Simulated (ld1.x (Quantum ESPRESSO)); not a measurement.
# F: generating and testing a TM potential

Task: generate the file, and judge it by its errors in other configurations, its logarithmic derivatives, its ghosts and its cutoff.

The numbers are computed with ld1.x (Quantum ESPRESSO) 7.5 (PBEsol, scalar-relativistic, spin-unpolarised reference atom).

### 1 The design

The settings as typed:

| Property | Result |
| --- | --- |
| element | fluorine (F, Z = 9) |
| type | norm-conserving Troullier–Martins (Kleinman–Bylander form) |
| frozen core | [He] |
| valence charge | 7 |
| reference configuration | 2s2 2p5 |
| partial waves | 2s (bound): rc 0.70 bohr; 2p (bound): rc 1.50 bohr; 3d channel at 0.35 Ry: rc 1.50 bohr |
| local potential | the d channel |
| core correction | Bessel-smoothed model core inside 0.50 bohr |

The nodes and maxima of the atom's own shells, from an earlier all-electron run, set the scale for the radii.

All-electron outer shells of the reference configuration (PBEsol, scalar-relativistic, ld1.x):

```
shell  level (eV)  outermost node (bohr)  outermost maximum (bohr)
   1s     -661.16                      –                      0.11
   2s      -29.72                   0.24                      0.76
   2p      -11.05                      –                      0.71
```

### 2 Generating the potential

File F.in:

```
 &input
   title='F', zed=9., rel=1, dft='PBESOL', iswitch=3,
   config='[He] 2s2 2p5 3d-2',
   nld=3, rlderiv=1.65, eminld=-4.0, emaxld=5.0, deld=0.02
 /
 &inputp
   pseudotype=2, tm=.true., lloc=2,
   nlcc=.true., new_core_ps=.true., rcore=0.50,
   file_pseudopw='F.UPF', file_wfcaegen='ae.wfc', file_wfcncgen='nc.wfc', file_beta='beta', file_chi='chi'
 /
3
2S  1  0   2.00   0.00  0.70  0.70  0.0
2P  2  1   5.00   0.00  1.50  1.50  0.0
3D  3  2  -2.00   0.35  1.50  1.50  0.0
 &test
   configts(1)='2s2 2p5'
 /
```

Command:

```console
ld1.x < F.in > F.out
```

Output in F.out (without the banner and most projector matrices):

```text
     Program LD1 v.7.5
     --------------------------- All-electron run ----------------------------

     F
     scalar relativistic calculation

     atomic number is  9.00
     dft =PBESOL   lsd =0 sic =0 latt =0  beta=0.20 tr2=1.0E-14
     Exchange-correlation= PBESOL
                           (   1   4  10   8   0   0   0)
     mesh =1105 r(mesh) =  99.76081 a.u. xmin = -7.00 dx = 0.01250
     1 Ry =  13.60569312 eV, c = 137.03599908

     n l     nl                  e(Ry)          e(Ha)          e(eV)
     1 0     1S 1( 2.00)       -48.5945       -24.2973      -661.1624
     2 0     2S 1( 2.00)        -2.1844        -1.0922       -29.7204
     2 1     2P 1( 5.00)        -0.8123        -0.4061       -11.0517

     final scf error:  4.9E-15 reached in  22 iterations

     Etot =    -198.896219 Ry,     -99.448109 Ha,   -2706.120913 eV

     Ekin =     198.653027 Ry,      99.326514 Ha,    2702.812129 eV
     Encl =    -476.966171 Ry,    -238.483086 Ha,   -6489.455357 eV
     Eh   =      99.223089 Ry,      49.611545 Ha,    1349.998902 eV
     Exc  =     -19.806164 Ry,      -9.903082 Ha,    -269.476588 eV

     normalization and overlap integrals

     s(1S/1S) =  1.000000  <r> =   0.1767  <r2> =    0.0421  r(max) =   0.1139
     s(2S/2S) =  1.000000  <r> =   1.0060  <r2> =    1.2343  r(max) =   0.7617
     s(2P/2P) =  1.000000  <r> =   1.1047  <r2> =    1.6352  r(max) =   0.7066

     ------------------------ End of All-electron run ------------------------

     --------------------- Generating NC pseudopotential ---------------------

      Generating local pot.: lloc=2, matching radius rcloc =   1.5000

      Computing core charge for nlcc:

       r > 0.50 : true rho core
      Core charge pseudized with two Bessel functions
      Integrated core pseudo-charge :   0.46

      Wfc   2S  rcut= 0.707  Using Troullier-Martins method

      Wfc   2P  rcut= 1.496  Using Troullier-Martins method

     ------------------- End of pseudopotential generation -------------------

     [... the all-electron block is printed once more ...]


     Computing logarithmic derivative in   1.64303
     Computing logarithmic derivative in   1.64303
     Computing the partial wave expansion
     R is outside the sphere for l=    0 j= 0.00
     R is outside the sphere for l=    1 j= 0.00
       no projector for channel:   2

     ---------------------- Testing the pseudopotential ----------------------

     F
     scalar relativistic calculation

     atomic number is  9.00   valence charge is  7.00
     dft =PBESOL   lsd =0 sic =0 latt =0  beta=0.20 tr2=1.0E-14
     mesh =1105 r(mesh) =  99.76081 xmin = -7.00 dx = 0.01250

     n l     nl             e AE (Ry)        e PS (Ry)    De AE-PS (Ry)
     1 0     2S   1( 2.00)       -2.18441       -2.18447        0.00006
     2 1     2P   1( 5.00)       -0.81228       -0.81229        0.00000

     eps = 2.4E-17  iter =  6

     Etot =    -198.896219 Ry,     -99.448109 Ha,   -2706.120913 eV
     Etotps =   -48.311770 Ry,     -24.155885 Ha,    -657.315115 eV

     Ekin =      31.872838 Ry,      15.936419 Ha,     433.652053 eV
     Encl =    -105.511320 Ry,     -52.755660 Ha,   -1435.554643 eV
     Ehrt =      41.575045 Ry,      20.787523 Ha,     565.657309 eV
     Ecxc =      -9.875111 Ry,      -4.937555 Ha,    -134.357728 eV
     (Ecc =      -0.897057 Ry,      -0.448528 Ha,     -12.205077 eV)
     Epseu=      -6.373222 Ry,      -3.186611 Ha,     -86.712106 eV

     ---------------------- End of pseudopotential test ----------------------
```

It took 0.78 s on 1 thread of Neoverse-V1, shared host. (Generation and the later configuration tests together.)

Partial waves on a coarse radial grid (AE all-electron, PS pseudo):

| r (bohr) | 2s AE | 2s PS | 2p AE | 2p PS |
| --- | --- | --- | --- | --- |
| 0.075 | -0.4431 | 0.0847 | 0.0865 | 0.0294 |
| 0.150 | -0.3511 | 0.1770 | 0.2548 | 0.1139 |
| 0.225 | -0.0768 | 0.2847 | 0.4304 | 0.2424 |
| 0.300 | 0.2251 | 0.4133 | 0.5834 | 0.3982 |
| 0.375 | 0.4914 | 0.5616 | 0.7048 | 0.5616 |
| 0.450 | 0.7011 | 0.7158 | 0.7941 | 0.7130 |
| 0.525 | 0.8518 | 0.8519 | 0.8541 | 0.8364 |
| 0.600 | 0.9496 | 0.9493 | 0.8890 | 0.9224 |
| 0.675 | 1.0035 | 1.0035 | 0.9038 | 0.9685 |
| 0.750 | 1.0231 | 1.0231 | 0.9029 | 0.9790 |
| 0.825 | 1.0166 | 1.0166 | 0.8902 | 0.9618 |
| 0.900 | 0.9913 | 0.9913 | 0.8690 | 0.9266 |
| 0.975 | 0.9530 | 0.9530 | 0.8417 | 0.8820 |
| 1.050 | 0.9060 | 0.9060 | 0.8102 | 0.8347 |
| 1.125 | 0.8538 | 0.8538 | 0.7762 | 0.7887 |
| 1.200 | 0.7990 | 0.7990 | 0.7407 | 0.7458 |
| 1.275 | 0.7435 | 0.7435 | 0.7046 | 0.7061 |
| 1.350 | 0.6885 | 0.6885 | 0.6685 | 0.6688 |
| 1.425 | 0.6351 | 0.6351 | 0.6330 | 0.6330 |
| 1.500 | 0.5840 | 0.5840 | 0.5983 | 0.5983 |
| 1.575 | 0.5354 | 0.5354 | 0.5646 | 0.5646 |
| 1.650 | 0.4897 | 0.4897 | 0.5321 | 0.5321 |
| 1.725 | 0.4469 | 0.4469 | 0.5010 | 0.5010 |
| 1.800 | 0.4072 | 0.4072 | 0.4713 | 0.4713 |
| 1.875 | 0.3704 | 0.3704 | 0.4429 | 0.4429 |
| 1.950 | 0.3364 | 0.3364 | 0.4160 | 0.4160 |

### 3 Testing the new file in other configurations

File F.test.in:

```
 &input
   title='F', zed=9., rel=1, dft='PBESOL', iswitch=2,
   config='[He] 2s2 2p5 3d-2'
 /
 &test
   file_pseudo='F.UPF', nconf=8,
   configts(1)='2s2 2p5',
   configts(2)='2s2 2p4',
   configts(3)='2s2 2p3',
   configts(4)='2s2 2p2',
   configts(5)='2s2 2p5.3',
   configts(6)='2s1 2p6',
   configts(7)='2s2 2p1',
   configts(8)='2s1 2p5'
 /
```

Command:

```console
ld1.x < F.test.in > F.test.out
```

F.test.out, the pseudopotential blocks:

```text
     ---------------------- Testing the pseudopotential ----------------------

     F
     scalar relativistic calculation

     atomic number is  9.00   valence charge is  7.00
     dft =PBESOL   lsd =0 sic =0 latt =0  beta=0.20 tr2=1.0E-14
     mesh =1105 r(mesh) =  99.76081 xmin = -7.00 dx = 0.01250

     n l     nl             e AE (Ry)        e PS (Ry)    De AE-PS (Ry)
     1 0     2S   1( 2.00)       -2.18441       -2.18447        0.00006
     2 1     2P   1( 5.00)       -0.81228       -0.81229        0.00000

     eps = 5.6E-15  iter =  6

     Etot =    -198.896219 Ry,     -99.448109 Ha,   -2706.120914 eV
     Etotps =   -48.311770 Ry,     -24.155885 Ha,    -657.315114 eV

     Ekin =      31.872838 Ry,      15.936419 Ha,     433.652047 eV
     Encl =    -105.511319 Ry,     -52.755660 Ha,   -1435.554634 eV
     Ehrt =      41.575045 Ry,      20.787522 Ha,     565.657303 eV
     Ecxc =      -9.875111 Ry,      -4.937555 Ha,    -134.357727 eV
     (Ecc =      -0.897057 Ry,      -0.448528 Ha,     -12.205077 eV)
     Epseu=      -6.373222 Ry,      -3.186611 Ha,     -86.712104 eV

     ---------------------- End of pseudopotential test ----------------------

     ---------------------- Testing the pseudopotential ----------------------

     F
     [...]
     n l     nl             e AE (Ry)        e PS (Ry)    De AE-PS (Ry)
     1 0     2S   1( 2.00)       -3.46782       -3.47018        0.00235
     2 1     2P   1( 4.00)       -2.07413       -2.06798       -0.00615  !

     eps = 4.9E-15  iter =  7

     Etot =    -197.476466 Ry,     -98.738233 Ha,   -2686.804198 eV
     Etotps =   -46.893992 Ry,     -23.446996 Ha,    -638.025260 eV
     dEtot_ae =       1.419752 Ry
     dEtot_ps =       1.417778 Ry,   Delta E=       0.001974 Ry

     [...]
     ---------------------- End of pseudopotential test ----------------------

     ---------------------- Testing the pseudopotential ----------------------

     F
     [...]
     n l     nl             e AE (Ry)        e PS (Ry)    De AE-PS (Ry)
     1 0     2S   1( 2.00)       -4.97983       -4.97692       -0.00291
     2 1     2P   1( 3.00)       -3.59242       -3.56101       -0.03141  !

     eps = 2.9E-15  iter =  7

     Etot =    -194.663071 Ry,     -97.331535 Ha,   -2648.526005 eV
     Etotps =   -44.097030 Ry,     -22.048515 Ha,    -599.970652 eV
     dEtot_ae =       4.233148 Ry
     dEtot_ps =       4.214740 Ry,   Delta E=       0.018408 Ry

     [...]
     ---------------------- End of pseudopotential test ----------------------

     ---------------------- Testing the pseudopotential ----------------------

     F
     [...]
     n l     nl             e AE (Ry)        e PS (Ry)    De AE-PS (Ry)
     1 0     2S   1( 2.00)       -6.68351       -6.65819       -0.02532  !
     2 1     2P   1( 2.00)       -5.33500       -5.24375       -0.09125  !

     eps = 5.6E-16  iter =  7

     Etot =    -190.217225 Ry,     -95.108612 Ha,   -2588.037187 eV
     Etotps =   -39.708773 Ry,     -19.854386 Ha,    -540.265379 eV
     dEtot_ae =       8.678994 Ry
     dEtot_ps =       8.602997 Ry,   Delta E=       0.075997 Ry

     [...]
     ---------------------- End of pseudopotential test ----------------------

     ---------------------- Testing the pseudopotential ----------------------

     F
     [...]
     n l     nl             e AE (Ry)        e PS (Ry)    De AE-PS (Ry)
     1 0     2S   1( 2.00)       -1.85443       -1.85355       -0.00088
     2 1     2P   1( 5.30)       -0.49277       -0.49290        0.00013

     eps = 5.0E-15  iter =  9

     Etot =    -199.091187 Ry,     -99.545594 Ha,   -2708.773594 eV
     Etotps =   -48.506787 Ry,     -24.253393 Ha,    -659.968457 eV
     dEtot_ae =      -0.194968 Ry
     dEtot_ps =      -0.195017 Ry,   Delta E=       0.000049 Ry

     [...]
     ---------------------- End of pseudopotential test ----------------------

     ---------------------- Testing the pseudopotential ----------------------

     F
     [...]
     n l     nl             e AE (Ry)        e PS (Ry)    De AE-PS (Ry)
     1 0     2S   1( 1.00)       -2.22012       -2.22206        0.00194
     2 1     2P   1( 6.00)       -0.84401       -0.84800        0.00398

     eps = 2.7E-16  iter =  9

     Etot =    -197.522087 Ry,     -98.761043 Ha,   -2687.424895 eV
     Etotps =   -46.938619 Ry,     -23.469310 Ha,    -638.632452 eV
     dEtot_ae =       1.374132 Ry
     dEtot_ps =       1.373150 Ry,   Delta E=       0.000982 Ry

     [...]
     ---------------------- End of pseudopotential test ----------------------

     ---------------------- Testing the pseudopotential ----------------------

     F
     [...]
     n l     nl             e AE (Ry)        e PS (Ry)    De AE-PS (Ry)
     1 0     2S   1( 2.00)       -8.55411       -8.47854       -0.07557  !
     2 1     2P   1( 1.00)       -7.27887       -7.07688       -0.20198  !

     eps = 6.3E-15  iter =  8

     Etot =    -183.926283 Ry,     -91.963141 Ha,   -2502.444558 eV
     Etotps =   -33.559308 Ry,     -16.779654 Ha,    -456.597639 eV
     dEtot_ae =      14.969936 Ry
     dEtot_ps =      14.752462 Ry,   Delta E=       0.217474 Ry

     [...]
     ---------------------- End of pseudopotential test ----------------------

     ---------------------- Testing the pseudopotential ----------------------

     F
     [...]
     n l     nl             e AE (Ry)        e PS (Ry)    De AE-PS (Ry)
     1 0     2S   1( 1.00)       -3.48092       -3.49193        0.01100  !
     2 1     2P   1( 5.00)       -2.08348       -2.08957        0.00609  !

     eps = 6.5E-15  iter = 15

     Etot =    -196.080875 Ry,     -98.040438 Ha,   -2667.816217 eV
     Etotps =   -45.491706 Ry,     -22.745853 Ha,    -618.946195 eV
     dEtot_ae =       2.815343 Ry
     dEtot_ps =       2.820064 Ry,   Delta E=      -0.004720 Ry

     [...]
     ---------------------- End of pseudopotential test ----------------------
```

Excitation and ionisation energies from 2s2 2p5, with the error of the potential.

| valence configuration | charge | ΔE all-electron (eV) | error AE − PS (meV) |
| --- | --- | --- | --- |
| 2s2 2p4 | +1 | 19.317 | +27 |
| 2s2 2p3 | +2 | 57.595 | +250 |
| 2s2 2p2 | +3 | 118.084 | +1034 |
| 2s2 2p5.3 | -0.3 | -2.653 | +0.7 |
| 2s1 2p6 | 0 | 18.696 | +13 |
| 2s2 2p1 | +4 | 203.676 | +2959 |
| 2s1 2p5 | +1 | 38.305 | -64 |

### 4 Does it scatter like the atom?

Taken from the files of the generation run. The phase is arctan(r·u′/u) with u = r·R, unwrapped, with energies in Ry. A pole is an energy at which the radial function vanishes at the test radius. The pseudo phase is shifted by a multiple of π to meet the all-electron one at the reference energy. Levels narrower than the energy grid can be missing from the poles. The last column is the largest difference on the grid between −1 and +1 Ry.

| channel | radius (bohr) | reference (Ry) | poles AE | poles PS | window around the reference with phases within 0.05 rad (Ry) | largest difference near zero (rad) |
| --- | --- | --- | --- | --- | --- | --- |
| s | 1.64 | -2.18 | -1.30 | -1.30 | below 3.7 | 0.003 |
| p | 1.64 | -0.81 | 0.11 | 0.12 | below 3.4 | 0.005 |
| d | 1.64 | 0.35 | none | none | the whole range | 0.000 |

Phases (rad) along the scan:

| E (Ry) | p AE | p PS | d AE | d PS |
| --- | --- | --- | --- | --- |
| -4.00 | 1.236 | 1.237 | 1.317 | 1.317 |
| -3.52 | 1.205 | 1.206 | 1.306 | 1.306 |
| -3.04 | 1.160 | 1.161 | 1.294 | 1.294 |
| -2.56 | 1.091 | 1.093 | 1.280 | 1.280 |
| -2.08 | 0.969 | 0.971 | 1.264 | 1.264 |
| -1.60 | 0.683 | 0.686 | 1.245 | 1.245 |
| -1.12 | -0.194 | -0.193 | 1.222 | 1.222 |
| -0.64 | -1.157 | -1.157 | 1.195 | 1.196 |
| -0.16 | -1.482 | -1.480 | 1.162 | 1.162 |
| 0.32 | -1.624 | -1.621 | 1.120 | 1.120 |
| 0.80 | -1.711 | -1.706 | 1.065 | 1.065 |
| 1.28 | -1.778 | -1.771 | 0.990 | 0.990 |
| 1.76 | -1.841 | -1.830 | 0.882 | 0.882 |
| 2.24 | -1.907 | -1.891 | 0.719 | 0.720 |
| 2.72 | -1.985 | -1.961 | 0.462 | 0.465 |
| 3.20 | -2.087 | -2.048 | 0.072 | 0.077 |
| 3.68 | -2.232 | -2.165 | -0.396 | -0.387 |
| 4.16 | -2.458 | -2.338 | -0.782 | -0.773 |
| 4.64 | -2.816 | -2.603 | -1.036 | -1.028 |

### 5 Cutoff and ghost test in a Bessel basis

This step uses the generator's waves and projectors in a separate script. Basis: spherical Bessel functions vanishing at 20 bohr, q² up to the cutoff; potential fixed at the reference.

All-electron valence levels (Ry): 2s -2.1844, 2p -0.8123. The lowest levels of each channel (Ry) by cutoff; the last column sums, over occupied levels, occupation times the distance from the level at 400 Ry. A positive value at high cutoff is not a bound level.

| cutoff (Ry) | s #1 | p #1 | d #1 | f #1 | Σ f·Δε (mRy) |
| --- | --- | --- | --- | --- | --- |
| 8 | -1.8746 | -0.0115 | 0.0807 | 0.1213 | 4624.8 |
| 21 | -1.9490 | -0.3332 | 0.0807 | 0.1213 | 2867.7 |
| 50 | -2.1064 | -0.7926 | 0.0807 | 0.1213 | 255.5 |
| 90 | -2.1767 | -0.8121 | 0.0807 | 0.1213 | 17.6 |
| 120 | -2.1801 | -0.8124 | 0.0807 | 0.1213 | 9.4 |
| 180 | -2.1819 | -0.8125 | 0.0807 | 0.1213 | 5.4 |
| 260 | -2.1843 | -0.8125 | 0.0807 | 0.1213 | 0.4 |
| 350 | -2.1845 | -0.8125 | 0.0807 | 0.1213 | 0.1 |
| 400 | -2.1846 | -0.8125 | 0.0807 | 0.1213 | 0.0 |

The sum stays within 10 mRy from 120 Ry and within 1 mRy from 260 Ry. The sum leaves out empty levels, which can need more. Ghost test: no level below the all-electron spectrum of its channel (s, p, d, f tested).

### 6 What came out

```
                                                quantity                   value
               cutoffs for 10 and 1 mRy, occupied levels       120 Ry and 260 Ry
                                            bound ghosts              none found
                            largest test error (AE − PS)  +2959 meV, for 2s2 2p1
largest phase difference near zero energy, channels read               0.005 rad
```

What this shows: The worst unpolarised test, 2s2 2p1, is off by 2959 meV on 203.7 eV; by total energies transferability rates as poor. That test lies far up in energy; among those under 40 eV, nearer to bonding, the largest error is 64 meV. By its cutoff, 120 Ry for the looser tolerance, it is hard. The slowest occupied level is 2s: taken alone it needs 230 Ry to come within 1 mRy, against 70 Ry for 2p. No bound ghost shows below the valence levels. Near zero energy the phases of the channels with partial waves agree within 0.005 rad.
